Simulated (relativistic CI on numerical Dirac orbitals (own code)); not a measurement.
# Th³⁺: one ion under different settings

How much do the settings matter for Th³⁺? One ion, several inputs.

Program: relativistic CI on numerical Dirac orbitals (own code) version 3. Level of theory: Dirac-Coulomb-Breit CI, KLI orbitals optimised for each configuration, model QED (radiative potential, 1s self-energy scaled to tabulated hydrogen-like ionisation energies), numerical settings as typed. These are calculated values, not measurements, unless marked.

### Step 1. The atom as given

| Item | Value |
| --- | --- |
| ion | Th³⁺ (Th IV) |
| nuclear charge | 90 |
| electrons | 87 |
| isotope | A = 232 |

### Step 2. Usual settings

Settings, as recorded:

```ini
atom Th  Z=90  charge=3  electrons=87
nucleus A=232  rms_radius_fm=5.7848
hamiltonian dirac-coulomb  breit=on  qed=on  c_scale=1
orbitals kli  potential=per-configuration
slater_scale 1
correlation none
mixing on
grid step=0.0125 r_max=80.9
scf mixing=0.4 start=green max_iterations=150 tolerance=2e-08 node_fill=0.05
configurations
  [Rn] 5f
  [Rn] 6d
  [Rn] 7s
  [Rn] 7p
  [Rn] 7d
end
```

Command:

```sh
python run_levels.py task.json out
```

The settings of every run stand in task.json; they run in order.

Results of the run (chosen fields of its result record, rounded):

```text
status: converged
levels [i, E_cm, J2, conf, term, w_term, w_jj]:
  - [0, 0, 5, "5f", "2F*", 1, 1]
  - [1, 2885.0527, 3, "6d", "2D", 1, 1]
  - [2, 3835.3613, 7, "5f", "2F*", 1, 1]
  - [3, 7107.645, 5, "6d", "2D", 1, 1]
  - [4, 15587.332, 1, "7s", "2S", 1, 1]
  - [5, 51293.304, 1, "7p", "2P*", 1, 1]
  - [6, 62723.448, 3, "7p", "2P*", 1, 1]
  - [7, 107557.13, 3, "7d", "2D", 1, 1]
  - [8, 109197.41, 5, "7d", "2D", 1, 1]
total_energy [Ha]: -26450.268154
n_levels_all: 9
overlap: 1.3948e-11
scf_iterations: [12, 13, 12, 12, 12]
orbital_energies [Ha]: {"1s": -4026.93, "2s": -746.419, "2p1/2": -719.685, "2p3/2": -593.862, "3s": -187.643, "3p1/2": -175.391, "3p3/2": -146.58, "3d3/2": -126.855, "3d5/2": -120.944, "4s": -47.8962, "4p1/2": -42.3875, "4p3/2": -34.9631, "4d3/2": -26.1002, "4d5/2": -24.7251, "4f5/2": -13.1035, "4f7/2": -12.7535, "5s": -11.1126, "5p1/2": -9.01968, "5p3/2": -7.33737, "5d3/2": -4.27632, "5d5/2": -4.03162, "6s": -2.55049, "6p1/2": -1.95686, "6p3/2": -1.67795, "5f5/2": -1.01181, "5f7/2": -0.989625}
configurations [conf, odd, states, E_av_Ha, breit_Ha, qed_Ha]:
  - ["5f", 1, 14, -26509.19664, 34.66, 24.28]
  - ["6d", 0, 10, -26509.18584, 34.66, 24.28]
  - ["7s", 0, 2, -26509.14129, 34.66, 24.28]
  - ["7p", 1, 6, -26508.94329, 34.66, 24.28]
  - ["7d", 0, 10, -26508.71651, 34.66, 24.28]
scf_steps of the first configuration [iteration, E_Ha, residual, outer_eigenvalue_Ha]:
  - [1, -26453.63826, 3.34, -2.791]
  - [2, -26503.65456, 1.13, -1.9]
  - [3, -26508.85472, 0.317, -1.672]
  - [4, -26509.1738, 0.114, -1.695]
  - [5, -26509.19559, 0.0122, -1.679]
  - [6, -26509.19669, 0.00332, -1.677]
  - [7, -26509.19644, 0.00106, -1.677]
  - [8, -26509.19666, 0.000154, -1.678]
  - [9, -26509.19665, 5.42e-05, -1.678]
  - [10, -26509.19664, 1.51e-06, -1.678]
  - [11, -26509.19664, 4.85e-08, -1.678]
  - [12, -26509.19664, 1.12e-08, -1.678]
```

It took 1 s on 1 thread, shared host.

### Step 3. End of the grid 40.45

The settings differ from step 2 so:

```diff
@@ -7,3 +7,3 @@
 mixing on
-grid step=0.0125 r_max=80.9
+grid step=0.0125 r_max=40.45
 scf mixing=0.4 start=green max_iterations=150 tolerance=2e-08 node_fill=0.05
```

From the record:

```text
status: converged
levels [i, E_cm, J2, conf, term, w_term]:
  - [0, 0, 5, "5f", "2F*", 1]
  - [1, 2885.0527, 3, "6d", "2D", 1]
  - [2, 3835.3613, 7, "5f", "2F*", 1]
  - [3, 7107.645, 5, "6d", "2D", 1]
  - [4, 15587.332, 1, "7s", "2S", 1]
  - [5, 51293.304, 1, "7p", "2P*", 1]
  - [6, 62723.448, 3, "7p", "2P*", 1]
  - [7, 107557.13, 3, "7d", "2D", 1]
  - "... 1 more rows left out ..."
total_energy [Ha]: -26450.268154
n_levels_all: 9
overlap: 1.39453e-11
scf_iterations: [12, 13, 12, 12, 12]
orbital_energies [Ha]: {"1s": -4026.93, "2s": -746.419, "2p1/2": -719.685, "2p3/2": -593.862, "3s": -187.643, "3p1/2": -175.391, "3p3/2": -146.58, "3d3/2": -126.855, "3d5/2": -120.944, "4s": -47.8962, "4p1/2": -42.3875, "4p3/2": -34.9631, "4d3/2": -26.1002, "4d5/2": -24.7251, "4f5/2": -13.1035, "4f7/2": -12.7535, "5s": -11.1126, "5p1/2": -9.01968, "5p3/2": -7.33737, "5d3/2": -4.27632, "5d5/2": -4.03162, "6s": -2.55049, "6p1/2": -1.95686, "6p3/2": -1.67795, "5f5/2": -1.01181, "5f7/2": -0.989625}
configurations [conf, odd, states, E_av_Ha, breit_Ha, qed_Ha]:
  - ["5f", 1, 14, -26509.19664, 34.66, 24.28]
  - ["6d", 0, 10, -26509.18584, 34.66, 24.28]
  - ["7s", 0, 2, -26509.14129, 34.66, 24.28]
  - ["7p", 1, 6, -26508.94329, 34.66, 24.28]
  - ["7d", 0, 10, -26508.71651, 34.66, 24.28]
scf_steps of the first configuration [iteration, E_Ha, residual, outer_eigenvalue_Ha]:
  - [1, -26453.63826, 3.34, -2.791]
  - [2, -26503.65456, 1.13, -1.9]
  - [3, -26508.85472, 0.317, -1.672]
  - [4, -26509.1738, 0.114, -1.695]
  - [5, -26509.19559, 0.0122, -1.679]
  - [6, -26509.19669, 0.00332, -1.677]
  - [7, -26509.19644, 0.00106, -1.677]
  - [8, -26509.19666, 0.000154, -1.678]
  - [9, -26509.19665, 5.42e-05, -1.678]
  - [10, -26509.19664, 1.51e-06, -1.678]
  - [11, -26509.19664, 4.85e-08, -1.678]
  - [12, -26509.19664, 1.12e-08, -1.678]
```

It took 1 s on 1 thread, shared host.

### Step 4. Breit term off

Settings, as recorded:

```ini
atom Th  Z=90  charge=3  electrons=87
nucleus A=232  rms_radius_fm=5.7848
hamiltonian dirac-coulomb  breit=off  qed=on  c_scale=1
orbitals kli  potential=per-configuration
slater_scale 1
correlation none
mixing on
grid step=0.0125 r_max=80.9
scf mixing=0.4 start=green max_iterations=150 tolerance=2e-08 node_fill=0.05
configurations
  [Rn] 5f
  [Rn] 6d
  [Rn] 7s
  [Rn] 7p
  [Rn] 7d
end
```

From the record:

```text
status: converged
levels [i, E_cm, J2, conf, term, w_term]:
  - [0, 0, 5, "5f", "2F*", 1]
  - [1, 2201.8867, 3, "6d", "2D", 1]
  - [2, 4032.2889, 7, "5f", "2F*", 1]
  - [3, 6542.6661, 5, "6d", "2D", 1]
  - [4, 14818.341, 1, "7s", "2S", 1]
  - [5, 50390.255, 1, "7p", "2P*", 1]
  - [6, 61967.796, 3, "7p", "2P*", 1]
  - [7, 106862.65, 3, "7d", "2D", 1]
  - "... 1 more rows left out ..."
total_energy [Ha]: -26484.92899
n_levels_all: 9
overlap: 1.3948e-11
scf_iterations: [12, 13, 12, 12, 12]
orbital_energies [Ha]: {"1s": -4026.93, "2s": -746.419, "2p1/2": -719.685, "2p3/2": -593.862, "3s": -187.643, "3p1/2": -175.391, "3p3/2": -146.58, "3d3/2": -126.855, "3d5/2": -120.944, "4s": -47.8962, "4p1/2": -42.3875, "4p3/2": -34.9631, "4d3/2": -26.1002, "4d5/2": -24.7251, "4f5/2": -13.1035, "4f7/2": -12.7535, "5s": -11.1126, "5p1/2": -9.01968, "5p3/2": -7.33737, "5d3/2": -4.27632, "5d5/2": -4.03162, "6s": -2.55049, "6p1/2": -1.95686, "6p3/2": -1.67795, "5f5/2": -1.01181, "5f7/2": -0.989625}
configurations [conf, odd, states, E_av_Ha, breit_Ha, qed_Ha]:
  - ["5f", 1, 14, -26509.19664, 0, 24.28]
  - ["6d", 0, 10, -26509.18584, 0, 24.28]
  - ["7s", 0, 2, -26509.14129, 0, 24.28]
  - ["7p", 1, 6, -26508.94329, 0, 24.28]
  - ["7d", 0, 10, -26508.71651, 0, 24.28]
scf_steps of the first configuration [iteration, E_Ha, residual, outer_eigenvalue_Ha]:
  - [1, -26453.63826, 3.34, -2.791]
  - [2, -26503.65456, 1.13, -1.9]
  - [3, -26508.85472, 0.317, -1.672]
  - [4, -26509.1738, 0.114, -1.695]
  - [5, -26509.19559, 0.0122, -1.679]
  - [6, -26509.19669, 0.00332, -1.677]
  - [7, -26509.19644, 0.00106, -1.677]
  - [8, -26509.19666, 0.000154, -1.678]
  - [9, -26509.19665, 5.42e-05, -1.678]
  - [10, -26509.19664, 1.51e-06, -1.678]
  - [11, -26509.19664, 4.85e-08, -1.678]
  - [12, -26509.19664, 1.12e-08, -1.678]
```

Run time: 0.9 s. Hardware: 1 thread, shared host.

### Step 5. QED terms off, tolerance 1e-05, end of the grid 242.7

Settings, as recorded:

```ini
atom Th  Z=90  charge=3  electrons=87
nucleus A=232  rms_radius_fm=5.7848
hamiltonian dirac-coulomb  breit=on  qed=off  c_scale=1
orbitals kli  potential=per-configuration
slater_scale 1
correlation none
mixing on
grid step=0.0125 r_max=242.7
scf mixing=0.4 start=green max_iterations=150 tolerance=1e-05 node_fill=0.05
configurations
  [Rn] 5f
  [Rn] 6d
  [Rn] 7s
  [Rn] 7p
  [Rn] 7d
end
```

From the record:

```text
status: converged
levels [i, E_cm, J2, conf, term, w_term]:
  - [0, 0, 5, "5f", "2F*", 1]
  - [1, 2751.9664, 3, "6d", "2D", 1]
  - [2, 3818.2108, 7, "5f", "2F*", 1]
  - [3, 6960.9298, 5, "6d", "2D", 1]
  - [4, 15212.202, 1, "7s", "2S", 1]
  - [5, 51084.49, 1, "7p", "2P*", 1]
  - [6, 62510.676, 3, "7p", "2P*", 1]
  - [7, 107367.71, 3, "7d", "2D", 1]
  - "... 1 more rows left out ..."
total_energy [Ha]: -26474.546257
n_levels_all: 9
overlap: 1.39465e-11
scf_iterations: [10, 10, 9, 9, 9]
orbital_energies [Ha]: {"1s": -4026.93, "2s": -746.419, "2p1/2": -719.685, "2p3/2": -593.862, "3s": -187.643, "3p1/2": -175.391, "3p3/2": -146.58, "3d3/2": -126.855, "3d5/2": -120.944, "4s": -47.8962, "4p1/2": -42.3875, "4p3/2": -34.9631, "4d3/2": -26.1002, "4d5/2": -24.7251, "4f5/2": -13.1035, "4f7/2": -12.7535, "5s": -11.1126, "5p1/2": -9.01968, "5p3/2": -7.33737, "5d3/2": -4.27632, "5d5/2": -4.03162, "6s": -2.55049, "6p1/2": -1.95686, "6p3/2": -1.67795, "5f5/2": -1.01181, "5f7/2": -0.989623}
configurations [conf, odd, states, E_av_Ha, breit_Ha, qed_Ha]:
  - ["5f", 1, 14, -26509.19664, 34.66, 0]
  - ["6d", 0, 10, -26509.18584, 34.66, 0]
  - ["7s", 0, 2, -26509.14128, 34.66, 0]
  - ["7p", 1, 6, -26508.94329, 34.66, 0]
  - ["7d", 0, 10, -26508.71651, 34.66, 0]
scf_steps of the first configuration [iteration, E_Ha, residual, outer_eigenvalue_Ha]:
  - [1, -26453.63826, 3.34, -2.791]
  - [2, -26503.65456, 1.13, -1.9]
  - [3, -26508.85472, 0.317, -1.672]
  - [4, -26509.1738, 0.114, -1.695]
  - [5, -26509.19559, 0.0122, -1.679]
  - [6, -26509.19669, 0.00332, -1.677]
  - [7, -26509.19644, 0.00106, -1.677]
  - [8, -26509.19666, 0.000154, -1.678]
  - [9, -26509.19665, 5.42e-05, -1.678]
  - [10, -26509.19664, 1.51e-06, -1.678]
```

It took 0.86 s on 1 thread, shared host.

### Step 6. Node fill 0.01, grid step 0.02

Settings, as recorded:

```ini
atom Th  Z=90  charge=3  electrons=87
nucleus A=232  rms_radius_fm=5.7848
hamiltonian dirac-coulomb  breit=on  qed=on  c_scale=1
orbitals kli  potential=per-configuration
slater_scale 1
correlation none
mixing on
grid step=0.02 r_max=80.9
scf mixing=0.4 start=green max_iterations=150 tolerance=2e-08 node_fill=0.01
configurations
  [Rn] 5f
  [Rn] 6d
  [Rn] 7s
  [Rn] 7p
  [Rn] 7d
end
```

From the record:

```text
status: converged
levels [i, E_cm, J2, conf, term, w_term]:
  - [0, 0, 5, "5f", "2F*", 1]
  - [1, 2925.8652, 3, "6d", "2D", 0.9999]
  - [2, 3758.1577, 7, "5f", "2F*", 1]
  - [3, 7108.9231, 5, "6d", "2D", 0.9999]
  - [4, 15582.499, 1, "7s", "2S", 1]
  - [5, 51372.472, 1, "7p", "2P*", 1]
  - [6, 62740.777, 3, "7p", "2P*", 1]
  - [7, 107549.2, 3, "7d", "2D", 0.9999]
  - "... 1 more rows left out ..."
total_energy [Ha]: -26450.254688
n_levels_all: 9
overlap: 3.67242e-10
scf_iterations: [12, 13, 12, 12, 12]
orbital_energies [Ha]: {"1s": -4027.52, "2s": -746.735, "2p1/2": -720.034, "2p3/2": -594.173, "3s": -187.791, "3p1/2": -175.549, "3p3/2": -146.722, "3d3/2": -127.012, "3d5/2": -121.094, "4s": -47.961, "4p1/2": -42.455, "4p3/2": -35.025, "4d3/2": -26.1638, "4d5/2": -24.7868, "4f5/2": -13.1625, "4f7/2": -12.8114, "5s": -11.1387, "5p1/2": -9.04494, "5p3/2": -7.35795, "5d3/2": -4.29461, "5d5/2": -4.04902, "6s": -2.56076, "6p1/2": -1.96602, "6p3/2": -1.68577, "5f5/2": -1.02193, "5f7/2": -0.999491}
configurations [conf, odd, states, E_av_Ha, breit_Ha, qed_Ha]:
  - ["5f", 1, 14, -26509.19836, 34.67, 24.28]
  - ["6d", 0, 10, -26509.18729, 34.68, 24.28]
  - ["7s", 0, 2, -26509.14288, 34.68, 24.28]
  - ["7p", 1, 6, -26508.94469, 34.68, 24.28]
  - ["7d", 0, 10, -26508.71813, 34.68, 24.28]
scf_steps of the first configuration [iteration, E_Ha, residual, outer_eigenvalue_Ha]:
  - [1, -26453.63796, 3.32, -2.791]
  - [2, -26503.50138, 1.13, -1.904]
  - [3, -26508.85705, 0.316, -1.679]
  - [4, -26509.15883, 0.122, -1.7]
  - [5, -26509.19758, 0.0121, -1.686]
  - [6, -26509.19814, 0.00351, -1.685]
  - [7, -26509.19827, 0.00103, -1.685]
  - [8, -26509.19836, 0.000148, -1.686]
  - [9, -26509.19836, 6.36e-05, -1.686]
  - [10, -26509.19836, 1.44e-06, -1.686]
  - [11, -26509.19836, 4.6e-08, -1.686]
  - [12, -26509.19836, 1.42e-08, -1.686]
```

Run time: 0.64 s. Hardware: 1 thread, shared host.

### Step 7. Comparison

| setting | total energy less usual (Ha) | largest shift of a level among the lowest eight of both runs, same label and place (cm⁻¹) | SCF iterations | time | lowest level | kind of change |
| --- | --- | --- | --- | --- | --- | --- |
| usual | 0 | 0 | 61 | 1 s | 5f 2F°5/2 | - |
| end of the grid 40.45 | 0 | 0 | 61 | 1 s | 5f 2F°5/2 | numerical |
| Breit term off | -34.7 | 903 | 61 | 0.9 s | 5f 2F°5/2 | model term |
| QED terms off, tolerance 1e-05, end of the grid 242.7 | -24.3 | 375 | 47 | 0.86 s | 5f 2F°5/2 | model term |
| node fill 0.01, grid step 0.02 | 0.0135 | 79.2 | 61 | 0.64 s | 5f 2F°5/2 | numerical |

### Step 8. Results

```
                    quantity           value
lowest level, usual settings       5f 2F°5/2
                total energy  -26450.2682 Ha
            first excitation     2885.1 cm⁻¹
```

**Reading.** Among the runs whose levels can be followed, they move most under «Breit term off» (model term), by up to 903 cm⁻¹. No visible change in the result comes from «end of the grid 40.45». Only the listed configurations are in the model. In a near-neutral ion this small CI can misplace whole configurations by 10,000 cm⁻¹ or more, above all where the count of f electrons changes.
